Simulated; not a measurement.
The system is EuMo.

```
CELL_PARAMETERS angstrom
3.53145 0.00000 0.00000
0.00000 3.53145 0.00000
0.00000 0.00000 3.53145
ATOMIC_POSITIONS crystal
Eu 0.50000 0.50000 0.50000
Mo 0.00000 0.00000 0.00000
```

The cell was built by a generator and needn't be a form met in nature.

```yaml
Program: an electronic-structure code
Task: relaxation of cell and atoms
Functional: LDA
Potentials_or_basis: built-in PAW
Cutoff: "420 eV (not typed: the program's choice for these potentials)"
k_mesh: 6 × 6 × 6
Occupations: fermi-dirac, width 0.05 eV
Spin: collinear spin, ferromagnetic start
Starting_moments: "[7.0, 1.0] μB"
```

At the start: volume 22.02 Å³/atom.

Q: How do energy, volume and symmetry change on relaxing?

A: It ends after 5 steps and the volume is 19.46 Å³/atom (-11.6 %); space group Pm-3m (No. 221, to 0.05 Å); moment 6.12 μB per cell.

Step by step:
```tsv
step	energy change (eV)	largest force (eV/Å)	volume (Å³)
1	0.0000	0.0000	44.04
2	-0.1566	0.0000	37.91
3	-0.1640	0.0000	39.15
4	-0.1646	0.0000	38.92
5	-0.1632	0.0000	38.92
```

Final structure:
```
Eu Mo
1.0
     3.38893    0.00000    0.00000
     0.00000    3.38893    0.00000
     0.00000    0.00000    3.38893
Eu Mo
1 1
Direct
  0.50000 0.50000 0.50000
  0.00000 0.00000 0.00000
```

Caveat: the plane-wave basis is chosen anew once the cell has moved, so the energies of steps on either side of that aren't comparable; without U or exact exchange the f levels are misplaced, which can close gaps and shift moments and volumes; the PAW data sets come from PBE, with cores solved anew for the run's functional, which leaves a small shift of forces and pressure; the starting moments weren't kept.

Time and hardware: the LDA cell relaxation behind this (2 atoms in its input) took 10 s on 2 threads of Arm Neoverse V2, with a peak memory of 0.34 GiB. The command was `dft run input.yaml --threads 2 --pin off --max-ram 5632MiB --backend cpu --events-out ev --progress --plain --runs-dir out`. The host was shared, and the program was a development build.
